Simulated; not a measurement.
# H18C8 in a box: relaxing the atoms and single point

The task, for H18C8 in a box: 2 runs in a chain (relaxing the atoms and single point).

Program: an electronic-structure code. Level of theory: DFT PBE, scalar-relativistic, plane waves, PAW. These are calculated values, not measurements.

### 1 The system as given

The structure is monoclinic, space group P2/m (No. 10). Conventional cell: a = 12.000 Å, b = 12.000 Å, c = 20.000 Å, α = 90.00°, β = 90.00°, γ = 90.00°. Around C (site symmetry m) lie 3 H at 1.09 Å. Around C (site symmetry m) lie 2 H at 1.10 Å. Around H (site symmetry 1) lie 1 C at 1.09 Å. Around H (site symmetry m) lie 1 C at 1.09 Å. H (site symmetry 1) is surrounded by 1 C at 1.10 Å. Only part of the 9 independent sites is listed.

Structure file:

```cif
data_structure
_symmetry_space_group_name_H-M 'P2/m'
_symmetry_Int_Tables_number 10
_cell_length_a 12.0000
_cell_length_b 12.0000
_cell_length_c 20.0000
_cell_angle_alpha 90.000
_cell_angle_beta 90.000
_cell_angle_gamma 90.000
_cell_volume 2880.00
loop_
_atom_site_label
_atom_site_type_symbol
_atom_site_symmetry_multiplicity
_atom_site_Wyckoff_symbol
_atom_site_fract_x
_atom_site_fract_y
_atom_site_fract_z
_atom_site_occupancy
C1 C 2 n 0.98104 0.50000 0.27855 1
C2 C 2 n 0.04749 0.50000 0.34327 1
C3 C 2 n 0.97107 0.50000 0.40441 1
C4 C 2 n 0.03824 0.50000 0.46941 1
H1 H 4 o 0.92792 0.57395 0.27514 1
H2 H 2 n 0.03732 0.50000 0.23548 1
H3 H 4 o 0.10166 0.42646 0.34436 1
H4 H 4 o 0.91683 0.42646 0.40296 1
H5 H 4 o 0.09246 0.57354 0.47084 1
```

### 2 Relaxing the atoms: H18C8 in a box, no spin

The input, input.yaml:

```yaml
crystal:
  lattice:
    - [20.0, 0.0, 0.0]
    - [0.0, 12.0, 0.0]
    - [0.0, 0.0, 12.0]
  atoms:
    - { symbol: C, position: [0.2785472497, 0.4810382126, 0.4999999732] }
    - { symbol: C, position: [0.3432695006, 0.5474921279, 0.4999992694] }
    - { symbol: C, position: [0.4044080224, 0.4710680603, 0.499999302] }
    - { symbol: C, position: [0.4694061862, 0.5382372629, 0.4999992765] }
    - { symbol: C, position: [0.5305938954, 0.4617632281, 0.4999993393] }
    - { symbol: C, position: [0.5955921159, 0.5289322242, 0.4999998248] }
    - { symbol: C, position: [0.6567304846, 0.4525077895, 0.4999995168] }
    - { symbol: C, position: [0.7214529011, 0.5189612095, 0.4999996805] }
    - { symbol: H, position: [0.2751416328, 0.4279210536, 0.5739467659] }
    - { symbol: H, position: [0.275141133, 0.4279208624, 0.4260533291] }
    - { symbol: H, position: [0.2354846466, 0.5373210106, 0.5000002591] }
    - { symbol: H, position: [0.3443613606, 0.6016570403, 0.426459988] }
    - { symbol: H, position: [0.3443616508, 0.6016578141, 0.5735379732] }
    - { symbol: H, position: [0.4029638069, 0.4168336068, 0.4264636493] }
    - { symbol: H, position: [0.4029638258, 0.4168336973, 0.5735349956] }
    - { symbol: H, position: [0.4708447699, 0.5924561862, 0.5735436552] }
    - { symbol: H, position: [0.4708447915, 0.5924561577, 0.4264548629] }
    - { symbol: H, position: [0.5291553944, 0.4075445099, 0.4264547684] }
    - { symbol: H, position: [0.529155166, 0.4075441161, 0.5735435978] }
    - { symbol: H, position: [0.5970363662, 0.5831662031, 0.5735358226] }
    - { symbol: H, position: [0.5970364188, 0.5831670053, 0.4264644311] }
    - { symbol: H, position: [0.6556383961, 0.3983421859, 0.5735382826] }
    - { symbol: H, position: [0.6556383749, 0.3983427812, 0.4264603105] }
    - { symbol: H, position: [0.7645153534, 0.4626780746, 0.4999992024] }
    - { symbol: H, position: [0.7248590037, 0.5720781095, 0.5739466399] }
    - { symbol: H, position: [0.7248588098, 0.5720787939, 0.4260532341] }
  symmetry: { tolerance: 0.001 }
scf:
  occupations: { method: fixed }
output:
  forces: true
  stress: false
hamiltonian:
  xc: pbe
kpoints:
  mp_grid: { grid: [1, 1, 1] }
relax:
  f_tol: 0.005
```

Command:

```sh
dft run input.yaml --threads 8 --pin off --max-ram 16384MiB --backend cpu --events-out ev --progress --plain --runs-dir out
```

What it wrote (excerpt; [...] marks lines left out):

```text
Warning: the atoms were moved onto the symmetric positions of the space group found under crystal.symmetry.tolerance 1.0e-3 (fractional; no operation is sought that the atoms, as they stand in a round, miss by more than twice it, and no atom is moved by as much as it), and the run uses [...]
Warning: RAYON_NUM_THREADS=8 ignored (pool sized by the plan → 8); use --threads N
[...]
Pseudopotentials: kind: paw
Pseudopotential: C, paw, valence charge 4, recommended cutoff 420 eV (normal), C.paw
Pseudopotential: H, paw, valence charge 1, recommended cutoff 420 eV (normal), H.paw
Functional definition: PBE
[...]
Crystal: 26 atoms, lattice volume = 2880.000 Å³
Basis set: ecut = 420 eV, 56235 PW (Γ), exchange–correlation on 270×162×162 points (8 copies of the dense FFT grid, shifted against one another)
Bands: 51, of which v1, the nominal top of the filled ones, is band 25 counted from 1 (24 counted from 0)
Symmetry: 4 space group operations
Space group: P2/m (ITA 10), of the structure as read, at distance tolerance 1.4e-2 Å
k-points: 1
[...]
SCF iter   1: F=—  HF=-2298.098902 eV  |F-HF|=—  |Δ(HF+E_count)|=         —  Δρ=1.13e-3  dr2=1.39e-1  ethr=1.77e-3  ⟨swp⟩=7.0  Hψ=212  notcnv=0  defer=24
[...]
relax step   1: F+E_penalty+E_count = -2298.10318676 eV  Δ(F+E_penalty+E_count) = +0.000e0 eV  max|allowed force component| = 8.205e-1 eV/Å  Δτ_max = 0.0000 Å  (6 SCF iters, dr2 threshold 6.25e-7 eV, accepted)
[...]
    - { symbol: C, position: [0.5310460757897206, 0.4627727326668749, 0.5] }
    - { symbol: C, position: [0.5969245878808964, 0.5275230927148951, 0.5] }
    - { symbol: C, position: [0.6590474964935359, 0.4531175436988717, 0.5] }
    - { symbol: C, position: [0.7245449500411034, 0.5187342306834483, 0.5] }
    - { symbol: H, position: [0.2717320754736241, 0.4273595529330687, 0.5738585934270026] }
    - { symbol: H, position: [0.2717320754736241, 0.4273595529330687, 0.42614140657299737] }
    - { symbol: H, position: [0.2317691306597831, 0.5367503378367691, 0.5] }
    - { symbol: H, position: [0.3425499513200488, 0.6021889690779653, 0.42668565981342554] }
    - { symbol: H, position: [0.3425499513200488, 0.6021889690779653, 0.5733143401865743] }
    - { symbol: H, position: [0.40150601001316394, 0.41706701523225004, 0.4266313838539668] }
    - { symbol: H, position: [0.40150601001316394, 0.41706701523225004, 0.573368616146033] }
    - { symbol: H, position: [0.4704619670194721, 0.5926188509408854, 0.5733726795565459] }
    - { symbol: H, position: [0.4704619670194721, 0.5926188509408854, 0.42662732044345386] }
    - { symbol: H, position: [0.529538032980528, 0.4073811490591146, 0.42662732044345386] }
    - { symbol: H, position: [0.529538032980528, 0.4073811490591146, 0.5733726795565461] }
    - { symbol: H, position: [0.5984939899868361, 0.5829329847677498, 0.573368616146033] }
    - { symbol: H, position: [0.5984939899868361, 0.5829329847677498, 0.4266313838539668] }
    - { symbol: H, position: [0.6574500486799514, 0.3978110309220347, 0.5733143401865743] }
    - { symbol: H, position: [0.6574500486799514, 0.3978110309220347, 0.42668565981342554] }
    - { symbol: H, position: [0.768230869340217, 0.46324966216323094, 0.5] }
    - { symbol: H, position: [0.7282679245263759, 0.5726404470669313, 0.5738585934270026] }
    - { symbol: H, position: [0.7282679245263759, 0.5726404470669313, 0.42614140657299737] }
```

It took 8.2 s on 8 threads of Arm Neoverse V1, shared host; peak memory 1.3 GiB.

Relaxation path:

```
step  E - E(step 1) (eV/cell)  largest force component (eV/Å)
   1                   0.0000                          0.8205
   2                  -0.0506                          0.1026
   3                  -0.0604                          0.0627
   4                  -0.0609                          0.0394
   5                  -0.0610                          0.0010
   6                  -0.0610                          0.0010
```

Step 1 is the start.

### 3 Single point

It takes the final geometry of step 2.

The input, input.yaml:

```yaml
crystal:
  lattice:
    - [20.0, 0.0, 0.0]
    - [0.0, 12.0, 0.0]
    - [0.0, 0.0, 12.0]
  atoms:
    - { symbol: C, position: [0.27545505, 0.4812657693, 0.5] }
    - { symbol: C, position: [0.3409525035, 0.5468824563, 0.5] }
    - { symbol: C, position: [0.4030754121, 0.4724769073, 0.5] }
    - { symbol: C, position: [0.4689539242, 0.5372272673, 0.5] }
    - { symbol: C, position: [0.5310460758, 0.4627727327, 0.5] }
    - { symbol: C, position: [0.5969245879, 0.5275230927, 0.5] }
    - { symbol: C, position: [0.6590474965, 0.4531175437, 0.5] }
    - { symbol: C, position: [0.72454495, 0.5187342307, 0.5] }
    - { symbol: H, position: [0.2717320755, 0.4273595529, 0.5738585934] }
    - { symbol: H, position: [0.2717320755, 0.4273595529, 0.4261414066] }
    - { symbol: H, position: [0.2317691307, 0.5367503378, 0.5] }
    - { symbol: H, position: [0.3425499513, 0.6021889691, 0.4266856598] }
    - { symbol: H, position: [0.3425499513, 0.6021889691, 0.5733143402] }
    - { symbol: H, position: [0.40150601, 0.4170670152, 0.4266313839] }
    - { symbol: H, position: [0.40150601, 0.4170670152, 0.5733686161] }
    - { symbol: H, position: [0.470461967, 0.5926188509, 0.5733726796] }
    - { symbol: H, position: [0.470461967, 0.5926188509, 0.4266273204] }
    - { symbol: H, position: [0.529538033, 0.4073811491, 0.4266273204] }
    - { symbol: H, position: [0.529538033, 0.4073811491, 0.5733726796] }
    - { symbol: H, position: [0.59849399, 0.5829329848, 0.5733686161] }
    - { symbol: H, position: [0.59849399, 0.5829329848, 0.4266313839] }
    - { symbol: H, position: [0.6574500487, 0.3978110309, 0.5733143402] }
    - { symbol: H, position: [0.6574500487, 0.3978110309, 0.4266856598] }
    - { symbol: H, position: [0.7682308693, 0.4632496622, 0.5] }
    - { symbol: H, position: [0.7282679245, 0.5726404471, 0.5738585934] }
    - { symbol: H, position: [0.7282679245, 0.5726404471, 0.4261414066] }
  symmetry: { tolerance: 0.001 }
scf:
  occupations: { method: fixed }
output:
  forces: true
  stress: false
  core_levels: { shells: { C: "1s" } }
hamiltonian:
  xc: pbe
kpoints:
  mp_grid: { grid: [1, 1, 1] }
```

Command:

```sh
dft run input.yaml --threads 8 --pin off --max-ram 16384MiB --backend cpu --events-out ev --progress --plain --runs-dir out
```

What it wrote (excerpt; [...] marks lines left out):

```text
Warning: RAYON_NUM_THREADS=8 ignored (pool sized by the plan → 8); use --threads N
[...]
[... 4 set-up lines as earlier in the session ...]
[...]
Crystal: 26 atoms, lattice volume = 2880.000 Å³
Basis set: ecut = 420 eV, 56235 PW (Γ), exchange–correlation on 270×162×162 points (8 copies of the dense FFT grid, shifted against one another)
Bands: 51, of which v1, the nominal top of the filled ones, is band 25 counted from 1 (24 counted from 0)
[... 2 set-up lines as earlier in the session ...]
k-points: 1
[...]
SCF iter   1: F=—  HF=-2298.164711 eV  |F-HF|=—  |Δ(HF+E_count)|=         —  Δρ=1.17e-3  dr2=1.52e-1  ethr=1.77e-3  ⟨swp⟩=7.0  Hψ=212  notcnv=0  defer=24
[...]
  atom   3  C      0.00004511     0.00074890     0.00000000
  atom   4  C     -0.00034937    -0.00076932     0.00000000
  atom   5  C      0.00034937     0.00076932     0.00000000
  atom   6  C     -0.00004511    -0.00074890     0.00000000
  atom   7  C     -0.00007785     0.00033451     0.00000000
  atom   8  C     -0.00103066     0.00083643     0.00000000
[...]
--- Band table (eV) ---
[...]
--- Core levels from the vacuum (the cell holds vacuum along its three vectors; a hole's nearest image at 12.0 Å) ---
  the holes have spin, beside a run without
  atom         alike  shell      binding/eV   shift/eV difference/eV images/eV   SCF
  C 0              2     1s         289.607     +0.000       287.989    +1.618    12
  C 1              2     1s         289.575     -0.032       287.960    +1.615    13
  C 2              2     1s         289.418     -0.189       287.802    +1.617    13
  C 3              2     1s         289.391     -0.216       287.773    +1.618    13
  the dataset of C with a 1s hole: scattering error 0.003 eV (0.001 eV in the local channel); free atom: scalar-relativistic, large and small components
```

Run time: 46 s. Hardware: 8 threads of Arm Neoverse V1, shared host; peak memory 2.1 GiB.

### 4 The runs side by side

```
step  energy above the lowest (eV)  gap on the mesh (eV)   time
   2                         0.000                   n/a  8.2 s
   3                         0.000                  6.53   46 s
```

What this shows: The values hold for the settings typed; their convergence was not tested in this session.

The gaps are Kohn-Sham values of a semilocal functional, not quasiparticle or optical gaps. Such gaps usually fall short of the measured ones.
